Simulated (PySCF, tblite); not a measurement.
# C₃H₃BrCl₂Si: geometry, infrared bands and NMR shifts

Aim: predict the infrared bands and NMR shifts of C₃H₃BrCl₂Si (`C#C[Si@@H](Br)C(Cl)Cl`).

Computed with tblite 0.8.0 and PySCF 2.14.0, with density-fitted response routines of our own, on a single molecule in the gas phase. Atoms count from 0, in the outputs and in this text.

### 1 The starting structure

10 atoms, charge 0, multiplicity 1; geometry from: force field or distance geometry start.

Bonds of the start (Å): C0–C1 1.22, C1–Si2 1.82, Si2–Br3 2.25, Si2–C4 1.85, C4–Cl5 1.80, C4–Cl6 1.77, C0–H7 1.06, Si2–H8 1.48, C4–H9 1.09.

### 2 Relaxing the molecule with GFN2-xTB

Job settings and geometry (Å):

```
{"job": {"kind": "relax", "xc": "GFN2-xTB", "basis": "xTB"}, "charge": 0, "multiplicity": 1}
C      2.583500    -0.854800    -0.137400
C      1.548600    -0.230900     0.034000
Si     0.017900     0.718300     0.309400
Br    -0.072600     2.530400    -1.024500
C     -1.430800    -0.364800    -0.096700
Cl    -2.437900     0.420200    -1.363000
Cl    -2.461900    -0.667300     1.313300
H      3.477500    -1.400800    -0.277300
H     -0.094100     1.192500     1.709600
H     -1.121200    -1.338200    -0.490100
```

Launch:

```sh
$ OMP_NUM_THREADS=1 python probes_run.py task.json out
```

The driver reads the jobs from task.json and runs them one after another.

**Question.** This job is followed by: GFN2-xTB harmonic vibrations, gas phase; GIAO PBE0/pcSseg-1 NMR shielding, non-relativistic, gas phase. What will the session give for the following? strongest single infrared mode (GFN2-xTB); zero-point energy (GFN2-xTB); 13C shifts against TMS (PBE0/pcSseg-1); 1H shifts against TMS (PBE0/pcSseg-1); 29Si shifts against TMS (PBE0/pcSseg-1); 79Br shifts against HBr (PBE0/pcSseg-1); 35Cl shifts against HCl (PBE0/pcSseg-1); surface potential, least and greatest.

**Answer**, as computed:

| quantity | value |
| --- | --- |
| strongest single infrared mode (GFN2-xTB) | 647 cm⁻¹, 148 km/mol |
| zero-point energy (GFN2-xTB) | 29.2 kcal/mol |
| 13C shifts against TMS (PBE0/pcSseg-1) | 107.6, 85.6, 75.5 ppm |
| 1H shifts against TMS (PBE0/pcSseg-1) | 5.62, 5.17, 2.32 ppm |
| 29Si shifts against TMS (PBE0/pcSseg-1) | -26.4 ppm |
| 79Br shifts against HBr (PBE0/pcSseg-1) | 8 ppm |
| 35Cl shifts against HCl (PBE0/pcSseg-1) | 226, 219 ppm |
| surface potential, least and greatest | -0.51 V and 1.72 V |

Over 105 steps the energy fell by 0.260 eV; of the close pairs, Si2–C4 changed most, 1.854 to 1.920 Å. No mode is imaginary among the 24: a minimum at this level. The strongest single mode, at 647 cm⁻¹, moves mainly H8. GFN2-xTB is a fitted tight-binding method: band positions and strengths are rough. Its intensities can rank the bands wrongly. C4 stands next to heavy halogen, whose spin-orbit shielding this run leaves out, so the computed shift lies too far downfield, most of all for carbon beside Br or I. H9 (hydrogen on an sp3 CH bonded to 2 Cl and Si) lies farthest downfield among hydrogen, at 5.62 ppm; its carbon carries Cl, an electronegative neighbour. By nearest atom (PBE0/pcSseg-1), the HOMO sits on Cl5, Cl6 about 24 % each; Br3 18 % and the LUMO on Si2 23 %; C0, C1 about 19 % each. Spin-orbit coupling is left out, which matters for shieldings and couplings at and beside the heavy atoms.

Wall-clock with 10 atoms in the input: PBE0/pcSseg-1 NMR shielding in PySCF, 36 s, on one thread of Arm Neoverse V1. The hosts were shared with other jobs.
